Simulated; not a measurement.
**K3Zn2As4 (element-swapped structure): how the settings move a single-point run**

How sensitive is a single-point run of K3Zn2As4 (element-swapped structure) to its settings? A reference run comes first, then four runs with altered input.

Program: an electronic-structure code. Level of theory: reference: DFT r2SCAN, plane waves, PAW, scalar-relativistic, no spin polarisation. These are calculated values, not measurements.

### Step 1. The system as given

The structure is triclinic, space group P1 (No. 1). Conventional cell: a = 4.531 Å, b = 7.311 Å, c = 8.794 Å, α = 111.97°, β = 104.43°, γ = 90.46°. K (site symmetry 1) has 7 As at 3.39 to 3.66 Å and 3 Zn at 3.45 to 3.62 Å as nearest neighbours. K (site symmetry 1) has 7 As at 3.36 to 3.66 Å and 3 Zn at 3.50 to 3.73 Å as nearest neighbours. Around K (site symmetry 1) lie 6 As at 3.20 to 3.37 Å. Zn (site symmetry 1) has 4 As at 2.52 to 2.69 Å as nearest neighbours. Around Zn (site symmetry 1) lie 4 As at 2.63 to 2.68 Å. As (site symmetry 1) is surrounded by 3 Zn at 2.52 to 2.68 Å and 3 K at 3.35 to 3.41 Å. As (site symmetry 1) has 3 Zn at 2.52 to 2.67 Å and 3 K at 3.20 to 3.49 Å as nearest neighbours. Around As (site symmetry 1) lie 1 As at 2.48 Å and 1 Zn at 2.69 Å and 6 K at 3.34 to 3.48 Å. Only part of the 9 independent sites is listed.

As a file:

```cif
data_structure
_symmetry_space_group_name_H-M 'P1'
_symmetry_Int_Tables_number 1
_cell_length_a 4.5313
_cell_length_b 7.3109
_cell_length_c 8.7939
_cell_angle_alpha 111.974
_cell_angle_beta 104.431
_cell_angle_gamma 90.459
_cell_volume 259.96
loop_
_atom_site_label
_atom_site_type_symbol
_atom_site_symmetry_multiplicity
_atom_site_Wyckoff_symbol
_atom_site_fract_x
_atom_site_fract_y
_atom_site_fract_z
_atom_site_occupancy
K1 K 1 a 0.14954 0.58156 0.28071 1
K2 K 1 a 0.86003 0.42873 0.71777 1
K3 K 1 a 0.01313 0.99568 0.99412 1
Zn1 Zn 1 a 0.33162 0.03888 0.65617 1
Zn2 Zn 1 a 0.66972 0.95956 0.32826 1
As1 As 1 a 0.21933 0.16617 0.42008 1
As2 As 1 a 0.81598 0.85089 0.58807 1
As3 As 1 a 0.50140 0.32374 0.97158 1
As4 As 1 a 0.50554 0.67968 0.01903 1
```

### Step 2. Reference

Input file input.yaml:

```yaml
crystal:
  lattice:
    - [0.01970096, 4.53120184, -0.01138999]
    - [8.50681252, -2.2285486, 0.01820228]
    - [2.85003402, 0.02926863, -6.73243956]
  atoms:
    - { symbol: K, position: [0.149545, 0.280712, 0.418443] }
    - { symbol: K, position: [0.860033, 0.717767, 0.571266] }
    - { symbol: K, position: [0.01313, 0.994118, 0.00432] }
    - { symbol: Zn, position: [0.331622, 0.656173, 0.961119] }
    - { symbol: Zn, position: [0.669719, 0.328261, 0.040436] }
    - { symbol: As, position: [0.219334, 0.420077, 0.833833] }
    - { symbol: As, position: [0.815978, 0.588069, 0.149106] }
    - { symbol: As, position: [0.501398, 0.971578, 0.676255] }
    - { symbol: As, position: [0.505536, 0.019033, 0.320324] }
kpoints:
  mp_grid: { grid: [4, 3, 3], shift: [0.5, 0.0, 0.0] }
magnetization:
  spin_polarized: false
scf:
  occupations: { method: fermi_dirac, width: 0.0131 }
hamiltonian:
  pseudopotentials: { kind: paw }
  xc: r2scan
basis:
  ecutwfc: 500
output:
  forces: true
  stress: true
  eigenvalues: true
```

On the command line:

```bash
> dft run input.yaml --threads 1 --pin off --max-ram 2560MiB --backend cpu --events-out ev --progress --plain --runs-dir out
```

Standard output, cut to the lines that bear on the results:

```text
Warning: RAYON_NUM_THREADS=1 ignored (pool sized by the plan → 1); use --threads N
[...]
Pseudopotentials: kind: paw
Pseudopotential: K, paw, valence charge 9, recommended cutoff 500 eV (meta_gga), K.paw
Pseudopotential: Zn, paw, valence charge 12, recommended cutoff 500 eV (meta_gga), Zn.paw
Pseudopotential: As, paw, valence charge 15, recommended cutoff 500 eV (meta_gga), As.paw
Functional definition: r2SCAN
[...]
Crystal: 9 atoms, lattice volume = 259.965 Å³
Basis set: ecut = 500 eV, 6595 PW (Γ), exchange–correlation on 144×288×216 points (64 copies of the dense FFT grid, shifted against one another)
Bands: 67, of which v1, the nominal top of the filled ones, is band 56 counted from 1 (55 counted from 0)
Symmetry: 1 space group operations
Space group: P1 (ITA 1), of the structure as read, at distance tolerance 6.4e-5 Å
k-points: 18 of 36 (time reversal used)
[...]
SCF iter   1: F=—  HF=-30740.002948 eV  |F-HF|=—  |Δ(HF+E_count)|=         —  Δρ=8.77e-3  dr2=1.38e-1  dr2_τ=8.34e-3  ethr=1.77e-3  ⟨swp⟩=6.8  Hψ=5048  notcnv=0  defer=13
[...]
SCF iter  11: F=-30740.002799 eV  HF=-30740.002799 eV  |F-HF|=3.69e-8  |Δ(HF+E_count)|=   1.32e-8  Δρ=3.82e-6  dr2=8.79e-8  dr2_τ=7.77e-10  ethr=9.01e-11  ⟨swp⟩=9.9  Hψ=5391  notcnv=0
[...]
SCF converged after 11 iterations
Free energy (F): -30740.002799 eV
[...]
E sigma→0 (E₀):  -30740.000097 eV
Entropy (-TS):   -0.005405 eV (-0.601 meV/atom)
Fermi energy:    5.186878 eV
[...]
--- Forces (eV/Å), atoms counted from 1 ---
  atom   1  K      0.28428301    -0.02915897    -0.05745312
  atom   2  K     -0.31444396     0.08501329    -0.02924867
  atom   3  K      0.11433078    -0.07374354     0.16108108
  atom   4  Zn     0.04702465     0.25024814     0.02143996
  atom   5  Zn     0.31145701     0.01339408     0.26565312
  atom   6  As    -0.33318546    -0.02684064    -0.79450039
  atom   7  As    -0.24445861    -0.28998788     0.42366929
  atom   8  As    -0.30677176    -0.10951322     1.28433624
[...]
--- Stress (GPa, compression-positive) ---
        0.330912      -0.128267      -0.008988
       -0.128267      -3.248065       0.376007
       -0.008988       0.376007      -3.929914
  P = ⅓ Tr σ = -2.2824 GPa (-22.824 kbar)
--- Band table (eV; the first three rows and the last of 18) ---
[...]
```

Run time: 69 s. Hardware: 1 thread of Intel Xeon Platinum 8488C (Sapphire Rapids), shared host; peak memory 1.2 GiB.

### Step 3. The same system, input altered

input.yaml, as its differences from that of step 2:

```diff
@@ -16,3 +16,3 @@
 kpoints:
-  mp_grid: { grid: [4, 3, 3], shift: [0.5, 0.0, 0.0] }
+  mp_grid: { grid: [1, 1, 1], shift: [0.5, 0.5, 0.5] }
 magnetization:
@@ -26,2 +26,3 @@
   ecutwfc: 500
+  xc_grid: 4
 output:
```

On the command line:

```bash
> dft run input.yaml --threads 1 --pin off --max-ram 2560MiB --backend cpu --events-out ev --progress --plain --runs-dir out
```

Standard output, cut to the lines that bear on the results:

```text
Warning: RAYON_NUM_THREADS=1 ignored (pool sized by the plan → 1); use --threads N
[...]
[... 5 set-up lines as earlier in the session ...]
[...]
Crystal: 9 atoms, lattice volume = 259.965 Å³
Basis set: ecut = 500 eV, 6595 PW (Γ), exchange–correlation on 144×288×216 points (64 copies of the dense FFT grid, shifted against one another)
Bands: 67, of which v1, the nominal top of the filled ones, is band 56 counted from 1 (55 counted from 0)
[... 2 set-up lines as earlier in the session ...]
k-points: 1
[...]
SCF converged after 28 iterations
Free energy (F): -30743.076536 eV
[...]
E sigma→0 (E₀):  -30743.061455 eV
Entropy (-TS):   -0.030162 eV (-3.351 meV/atom)
Fermi energy:    4.624872 eV
[...]
--- Forces (eV/Å), atoms counted from 1 ---
  atom   1  K      0.52626985     0.04877892    -0.16433511
  atom   2  K     -0.53297927     0.04783340     0.09229712
  atom   3  K      0.10369586    -0.04197807     0.14578039
  atom   4  Zn    -0.42831060     0.34211738    -0.11276170
  atom   5  Zn     0.67480442    -0.16068367     0.40368187
  atom   6  As    -0.70554697     0.02068963    -1.12337539
  atom   7  As     0.22007544    -0.35809757     0.81102408
  atom   8  As    -0.64210433    -0.57559202     1.42721690
[...]
--- Stress (GPa, compression-positive) ---
       -0.673009      -0.596861      -0.593643
       -0.596862      -8.344618      -1.164681
       -0.593643      -1.164681      -4.508162
  P = ⅓ Tr σ = -4.5086 GPa (-45.086 kbar)
--- Band table (eV) ---
[...]
```

Wall time 34 s (1 thread of Intel Xeon Platinum 8488C (Sapphire Rapids), shared host); peak memory 1 GiB.

### Step 4. A look at that input

The program finished normally. That alone doesn't make the input a sound one.

Look at the input: kpoints.mp_grid.grid is [1, 1, 1]; kpoints.mp_grid.shift is [0.5, 0.5, 0.5]. Band dispersion is ignored when only one k-point is used.

To undo it: set kpoints.mp_grid.grid to [4, 3, 3] and kpoints.mp_grid.shift to [0.5, 0.0, 0.0].

Changing the k-point mesh moves the energy by -341.5 meV/atom, and the pressure goes from -2.3 to -4.5 GPa and the largest force goes from 1.36 to 1.81 eV/Å. Sampling errors of the energy have no fixed sign. Cost: 28 SCF cycles against 11, 34 s against 69 s.

### Step 5. Changing settings: symmetry.detect false

input.yaml, as its differences from that of step 2:

```diff
@@ -15,2 +15,3 @@
     - { symbol: As, position: [0.505536, 0.019033, 0.320324] }
+  symmetry: { detect: false }
 kpoints:
```

On the command line:

```bash
> dft run input.yaml --threads 1 --pin off --max-ram 2560MiB --backend cpu --events-out ev --progress --plain --runs-dir out
```

Standard output, cut to the lines that bear on the results:

```text
Warning: RAYON_NUM_THREADS=1 ignored (pool sized by the plan → 1); use --threads N
[...]
[... 5 set-up lines as earlier in the session ...]
[...]
Crystal: 9 atoms, lattice volume = 259.965 Å³
Basis set: ecut = 500 eV, 6595 PW (Γ), exchange–correlation on 144×288×216 points (64 copies of the dense FFT grid, shifted against one another)
Bands: 67, of which v1, the nominal top of the filled ones, is band 56 counted from 1 (55 counted from 0)
[... 1 set-up line as earlier in the session ...]
k-points: 18 of 36 (time reversal used)
[...]
SCF converged after 11 iterations
Free energy (F): -30740.002799 eV
[...]
E sigma→0 (E₀):  -30740.000097 eV
Entropy (-TS):   -0.005405 eV (-0.601 meV/atom)
Fermi energy:    5.186878 eV
[...]
--- Forces (eV/Å), atoms counted from 1 ---
  atom   1  K      0.28428301    -0.02915897    -0.05745312
  atom   2  K     -0.31444396     0.08501329    -0.02924867
  atom   3  K      0.11433078    -0.07374354     0.16108108
  atom   4  Zn     0.04702465     0.25024814     0.02143996
  atom   5  Zn     0.31145701     0.01339408     0.26565312
  atom   6  As    -0.33318546    -0.02684064    -0.79450039
  atom   7  As    -0.24445861    -0.28998788     0.42366929
  atom   8  As    -0.30677176    -0.10951322     1.28433624
[...]
--- Stress (GPa, compression-positive) ---
        0.330912      -0.128267      -0.008988
       -0.128267      -3.248065       0.376007
       -0.008988       0.376007      -3.929914
  P = ⅓ Tr σ = -2.2824 GPa (-22.824 kbar)
--- Band table (eV; the first three rows and the last of 18) ---
[...]
```

Run time: 66 s. Hardware: 1 thread of Intel Xeon Platinum 8488C (Sapphire Rapids), shared host; peak memory 1.1 GiB.

The changed use of symmetry doesn't alter the result here (within 0.5 meV/atom).

### Step 6. Variant: scf.algorithm density_mixing, xc revpbe

input.yaml, as its differences from that of step 2:

```diff
@@ -21,5 +21,6 @@
   occupations: { method: fermi_dirac, width: 0.0131 }
+  algorithm: density_mixing
 hamiltonian:
   pseudopotentials: { kind: paw }
-  xc: r2scan
+  xc: revpbe
 basis:
@@ -30 +31,5 @@
   eigenvalues: true
+  write_density: true
+  write_potential: true
+  elf: true
+  volumetric_format: npy
```

On the command line:

```bash
> dft run input.yaml --threads 1 --pin off --max-ram 2560MiB --backend cpu --events-out ev --progress --plain --runs-dir out
```

Standard output, cut to the lines that bear on the results:

```text
Warning: RAYON_NUM_THREADS=1 ignored (pool sized by the plan → 1); use --threads N
[...]
[... 1 set-up line as earlier in the session ...]
Pseudopotential: K, paw, valence charge 9, recommended cutoff 420 eV (normal), K.paw
Pseudopotential: Zn, paw, valence charge 12, recommended cutoff 420 eV (normal), Zn.paw
Pseudopotential: As, paw, valence charge 15, recommended cutoff 420 eV (normal), As.paw
Functional definition: revPBE
[...]
Crystal: 9 atoms, lattice volume = 259.965 Å³
Basis set: ecut = 500 eV, 6595 PW (Γ), exchange–correlation on 72×144×108 points (8 copies of the dense FFT grid, shifted against one another)
Bands: 67, of which v1, the nominal top of the filled ones, is band 56 counted from 1 (55 counted from 0)
[... 2 set-up lines as earlier in the session ...]
k-points: 18 of 36 (time reversal used)
[...]
SCF converged after 11 iterations
Free energy (F): -30711.773405 eV
[...]
E sigma→0 (E₀):  -30711.770569 eV
Entropy (-TS):   -0.005672 eV (-0.630 meV/atom)
Fermi energy:    5.495664 eV
[...]
--- Forces (eV/Å), atoms counted from 1 ---
  atom   1  K      0.29072005    -0.02895407    -0.09278051
  atom   2  K     -0.32112246     0.08093338     0.00489581
  atom   3  K      0.11333047    -0.07534860     0.15966226
  atom   4  Zn     0.14733377     0.27841314     0.01088122
  atom   5  Zn     0.22387761     0.01961607     0.27241517
  atom   6  As    -0.45827029    -0.02949492    -0.57945541
  atom   7  As    -0.11750692    -0.31550221     0.23118847
  atom   8  As    -0.16815251    -0.09531963     1.08964043
[...]
--- Stress (GPa, compression-positive) ---
        2.551222      -0.109481       0.058093
       -0.109481      -0.847965       0.383465
        0.058093       0.383465      -1.330873
  P = ⅓ Tr σ = 0.1241 GPa (1.241 kbar)
--- Band table (eV; the first three rows and the last of 18) ---
[...]
```

It took 51 s on 1 thread of Intel Xeon Platinum 8488C (Sapphire Rapids), shared host; peak memory 0.74 GiB.

A change of functional puts the total energy on another scale; the pressure goes from -2.3 to 0.1 GPa and the largest force goes from 1.36 to 1.15 eV/Å. At this fixed cell a higher pressure means that this functional prefers a larger volume than the reference.

### Step 7. Changing settings: occupations.width 0.01

input.yaml, as its differences from that of step 2:

```diff
@@ -20,3 +20,3 @@
 scf:
-  occupations: { method: fermi_dirac, width: 0.0131 }
+  occupations: { method: fermi_dirac, width: 0.01 }
 hamiltonian:
```

On the command line:

```bash
> dft run input.yaml --threads 1 --pin off --max-ram 2560MiB --backend cpu --events-out ev --progress --plain --runs-dir out
```

Standard output, cut to the lines that bear on the results:

```text
Warning: RAYON_NUM_THREADS=1 ignored (pool sized by the plan → 1); use --threads N
[...]
[... 5 set-up lines as earlier in the session ...]
[...]
Crystal: 9 atoms, lattice volume = 259.965 Å³
Basis set: ecut = 500 eV, 6595 PW (Γ), exchange–correlation on 144×288×216 points (64 copies of the dense FFT grid, shifted against one another)
Bands: 67, of which v1, the nominal top of the filled ones, is band 56 counted from 1 (55 counted from 0)
[... 2 set-up lines as earlier in the session ...]
k-points: 18 of 36 (time reversal used)
[...]
SCF converged after 12 iterations
Free energy (F): -30740.001647 eV
[...]
E sigma→0 (E₀):  -30739.999992 eV
Entropy (-TS):   -0.003308 eV (-0.368 meV/atom)
Fermi energy:    5.188242 eV
[...]
--- Forces (eV/Å), atoms counted from 1 ---
  atom   1  K      0.28280376    -0.02904447    -0.05743484
  atom   2  K     -0.31299895     0.08488527    -0.02934425
  atom   3  K      0.11432685    -0.07372443     0.16135163
  atom   4  Zn     0.04825086     0.25121717     0.02007295
  atom   5  Zn     0.31067484     0.01240714     0.26719822
  atom   6  As    -0.33280474    -0.02673686    -0.79540390
  atom   7  As    -0.24530531    -0.28996457     0.42447284
  atom   8  As    -0.30329188    -0.11044500     1.28438275
[...]
--- Stress (GPa, compression-positive) ---
        0.338309      -0.126706      -0.006654
       -0.126706      -3.261118       0.371998
       -0.006654       0.371998      -3.931324
  P = ⅓ Tr σ = -2.2847 GPa (-22.847 kbar)
--- Band table (eV; the first three rows and the last of 18) ---
[...]
```

Wall time 61 s (1 thread of Intel Xeon Platinum 8488C (Sapphire Rapids), shared host); peak memory 1.2 GiB.

Changing the smearing hardly moves the energy: 0.0 meV/atom. Cost: 12 SCF cycles against 11.

### Step 8. Side by side

```tsv
run	ending	energy change	pressure (GPa)	gap (eV)	force (eV/Å)	cycles	time
reference	converged	0	-2.3	0.00	1.36	11	69 s
1: mp_grid.grid [1, 1, 1], mp_grid.shift [0.5, 0.5, 0.5], xc_grid 4	converged	-341.5 meV/atom	-4.5	0.00	1.81	28	34 s
2: symmetry.detect false	converged	0.0 meV/atom	-2.3	0.00	1.36	11	66 s
3: scf.algorithm density_mixing, xc revpbe	converged	not comparable	0.1	0.00	1.15	11	51 s
4: occupations.width 0.01	converged	0.0 meV/atom (σ→0)	-2.3	0.00	1.36	12	61 s
```

Times don't compare one to one where runs were asked for different outputs or read a saved state (see the inputs); cycles may leave out searches for a lower state.

Residual by cycle in the longest SCF loop of each run; runs are numbered as in the table. The quantity is the density residual dr2, in eV.

```tsv
cycle	reference	run 1	run 2	run 3	run 4
1	0.138	0.852	0.138	0.0697	0.138
3	0.016	0.458	0.016	0.0112	0.0161
6	2.0e-4	0.0268	2.0e-4	2.0e-4	2.4e-4
8	9.4e-6	0.00348	9.4e-6	2.9e-6	1.9e-5
11	8.8e-8	6.4e-4	8.8e-8	9.0e-8	1.2e-7
13	-	2.4e-4	-	-	-
16	-	2.0e-5	-	-	-
18	-	1.1e-5	-	-	-
21	-	3.5e-6	-	-	-
23	-	8.1e-7	-	-	-
26	-	1.6e-7	-	-	-
28	-	7.1e-8	-	-	-
```

**Reading.** The pressure spans -2.3 to 0.1 GPa over the reference and the converged variants that are taken as comparable (the table has all).

The reference is no final answer either: it is run without spin, though an odd electron count or open d shells could carry moments; its mesh is coarse for a cell with so small a gap or none; the structure is made up and not relaxed.
